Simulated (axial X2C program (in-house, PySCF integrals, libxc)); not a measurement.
# CoC: properties at the nuclei

Wanted for CoC: properties at the nuclei, at the two-component level.

Method: two-component X2C with atomic mean-field terms, Co dyall-cv3z, C dyall-v3z; program: an in-house X2C program for linear molecules on PySCF integrals.

All values are calculated.

## 1. Input

task.json

```json
{
 "zs": [
  27,
  6
 ],
 "q": 0,
 "bas": [
  "dyall-cv3z",
  "dyall-v3z"
 ],
 "r0": 1.7,
 "levels": [
  "PBE0",
  "HF",
  "B3LYP",
  "PBE",
  "PBE50"
 ],
 "nst": 3
}
```

Keys: zs atomic numbers; q charge; bas basis sets; r0 starting distance in Å; levels methods (HF also brings MP2); nst determinants followed.

Started as:

```
$ python soeom.py task.json out
```

Nuclei are Gaussian, cores are contracted, and the Gaunt term is on.

## 2. Expectation values, lowest determinant

R = 1.677 Å. State: Ω = 5/2 (excess of +ω over −ω: ω = 5/2).

Output of the PBE0 run:

```text
two-component X2C + atomic mean field  PBE0
basis functions 150  fitting functions 854  grid points 5078
iter        total energy     max residual
   1      -1430.096982703     1.09e+00
   2      -1430.601437814     2.58e-02
   3      -1430.561165289     9.89e-02
   4      -1430.601765526     2.34e-02
   5      -1430.605329735     4.59e-03
   6      -1430.605489464     1.01e-03
   7      -1430.605497750     2.35e-04
   8      -1430.605499909     1.76e-04
   9      -1430.605500995     8.30e-05
  10      -1430.605501405     3.70e-05
  11      -1430.605501491     2.33e-05
  12      -1430.605501507     1.02e-05
  13      -1430.605501509     9.30e-07
converged
one-electron -2079.73606419  Coulomb 663.32692891  exact exchange -15.85820517  xc functional -49.06012658  nuclear repulsion 51.11908656  atomic mean-field constant -0.39712104
```

The highest occupied spinor is 42% Co s, 40% C p, 11% Co p.

```tsv
level	Eeff magnitude (GV/cm)	Ws magnitude Co (kHz)	A∥/gI Co (MHz)	qzz Co (a.u.)	A∥/gI C (MHz)	qzz C (a.u.)	μ (D)
PBE0	0.603	0.113	596	-0.34	11.1	-0.62	-2.40
HF	2.02	0.336	604	-2.08	-13.8	-0.07	-0.87
B3LYP	0.236	0.0528	545	-0.26	5.54	-0.75	-2.31
PBE	0.0875	0.0227	473	-0.29	7.89	-0.84	-1.89
PBE50	1.54	0.261	672	-0.83	11.7	-0.27	-1.95
```

Eeff is the effective electric field on the electron dipole moment in this Ω state and Ws the scalar–pseudoscalar constant (defined with the proton number Z and per Ω); A∥ is the parallel hyperfine constant, which follows by multiplying with the nuclear g factor gI = μI/(I μN); qzz is the electric field gradient, eQq0 = 234.96 MHz × Q/barn × qzz; μ is positive if C is the positive end. The operators were transformed with the bare-nucleus X2C matrices.

## 3. Expectation values, a higher determinant

R = 1.677 Å. State: Ω = 3/2 (excess of +ω over −ω: ω = 3/2), 0.12 eV above the lowest in the PBE0 search for states (made at or near this distance, with looser thresholds).

Output of the PBE0 run:

```text
two-component X2C + atomic mean field  PBE0
basis functions 150  fitting functions 854  grid points 5078
iter        total energy     max residual
   1      -1430.092473284     1.09e+00
   2      -1430.596898121     2.59e-02
   3      -1430.556416396     9.94e-02
   4      -1430.597224922     2.34e-02
   5      -1430.600798938     4.60e-03
   6      -1430.600958289     1.02e-03
   7      -1430.600966560     2.35e-04
   8      -1430.600968692     1.76e-04
   9      -1430.600969765     8.30e-05
  10      -1430.600970169     3.74e-05
  11      -1430.600970253     2.36e-05
  12      -1430.600970269     1.03e-05
  13      -1430.600970270     9.35e-07
converged
one-electron -2079.71212069  Coulomb 663.30651214  exact exchange -15.85792512  xc functional -49.05940212  nuclear repulsion 51.11908656  atomic mean-field constant -0.39712104
```

The highest occupied spinor is 42% Co s, 40% C p, 11% Co p.

```tsv
level	Eeff magnitude (GV/cm)	Ws magnitude Co (kHz)	A∥/gI Co (MHz)	qzz Co (a.u.)	A∥/gI C (MHz)	qzz C (a.u.)	μ (D)
PBE0	0.605	0.188	431	-0.38	-20.1	-0.62	-2.40
HF	2.02	0.559	378	-2.11	27.1	-0.07	-0.87
B3LYP	0.239	0.0883	513	-0.30	-9.97	-0.75	-2.30
PBE	0.0909	0.0374	616	-0.32	-5.66	-0.84	-1.89
PBE50	1.54	0.435	303	-0.86	-20.6	-0.27	-1.95
```

## 4. Expectation values, a higher determinant

R = 1.677 Å. State: Ω = 7/2 (excess of +ω over −ω: 2 × ω = 1/2, ω = 5/2), 0.56 eV above the lowest in the PBE0 search for states (made at or near this distance, with looser thresholds).

Output of the PBE0 run:

```text
two-component X2C + atomic mean field  PBE0
basis functions 150  fitting functions 854  grid points 5078
iter        total energy     max residual
   1      -1430.094661324     1.09e+00
   2      -1430.580587923     2.34e-02
   3      -1430.554130999     8.40e-02
   4      -1430.580768113     2.10e-02
   5      -1430.583886296     4.38e-03
   6      -1430.584017778     1.16e-03
   7      -1430.584030711     2.97e-04
   8      -1430.584036778     2.62e-04
   9      -1430.584040461     1.14e-04
  10      -1430.584041489     5.14e-05
  11      -1430.584041584     2.02e-05
  12      -1430.584041598     8.40e-06
  13      -1430.584041602     4.79e-06
  14      -1430.584041603     1.75e-06
converged
one-electron -2080.54752988  Coulomb 664.22147401  exact exchange -15.87744885  xc functional -49.10250240  nuclear repulsion 51.11908656  atomic mean-field constant -0.39712104
```

The highest occupied spinor is 57% C p, 30% Co d, 12% Co p.

```tsv
level	Eeff magnitude (GV/cm)	Ws magnitude Co (kHz)	A∥/gI Co (MHz)	qzz Co (a.u.)	A∥/gI C (MHz)	qzz C (a.u.)	μ (D)
PBE0	0.52	0.0644	824	-0.09	32.4	-0.31	-2.90
HF	1.65	0.198	724	-0.99	-13.6	-0.10	-1.23
B3LYP	0.338	0.0405	822	-0.13	33.1	-0.36	-2.97
PBE	0.194	0.0192	821	-0.35	42.6	-0.28	-2.89
PBE50	1.24	0.152	818	-0.20	18.4	-0.16	-2.20
```

## 5. Summary of results

| quantity | value |
| --- | --- |
| lowest determinant | Ω = 5/2 (excess of +ω over −ω: ω = 5/2) |
| Eeff magnitude (GV/cm), PBE0 | 0.603 |
| Ws magnitude Co (kHz), PBE0 | 0.113 |
| A∥/gI Co (MHz), PBE0 | 596 |
| qzz Co (a.u.), PBE0 | -0.34 |
| higher determinant | Ω = 3/2 (excess of +ω over −ω: ω = 3/2) |
| Eeff magnitude (GV/cm), PBE0, higher determinant | 0.605 |
| Ws magnitude Co (kHz), PBE0, higher determinant | 0.188 |
| A∥/gI Co (MHz), PBE0, higher determinant | 431 |
| qzz Co (a.u.), PBE0, higher determinant | -0.38 |
| higher determinant | Ω = 7/2 (excess of +ω over −ω: 2 × ω = 1/2, ω = 5/2) |
| Eeff magnitude (GV/cm), PBE0, higher determinant | 0.52 |
| Ws magnitude Co (kHz), PBE0, higher determinant | 0.0644 |
| A∥/gI Co (MHz), PBE0, higher determinant | 824 |
| qzz Co (a.u.), PBE0, higher determinant | -0.09 |

In words: In the first state, the effective field runs from 0.0875 to 2.02 GV/cm over the mean-field levels, so the levels don't agree on it. The expectation values come from single determinants, which for open shells can mix terms of unlike spin or miss the lowest Ω, so a determinant need not be a state. Eeff is the effective electric field on the electron dipole moment in this Ω state and Ws the scalar–pseudoscalar constant (defined with the proton number Z and per Ω); A∥ is the parallel hyperfine constant, which follows by multiplying with the nuclear g factor gI = μI/(I μN); qzz is the electric field gradient, eQq0 = 234.96 MHz × Q/barn × qzz; μ is positive if C is the positive end. The operators were transformed with the bare-nucleus X2C matrices.

Cost: 3 timed runs behind this (inputs of 2 atoms) took 3.5 to 3.7 s of wall time each, on one thread of Intel Xeon at 2.3 GHz. The hosts were shared with other jobs.
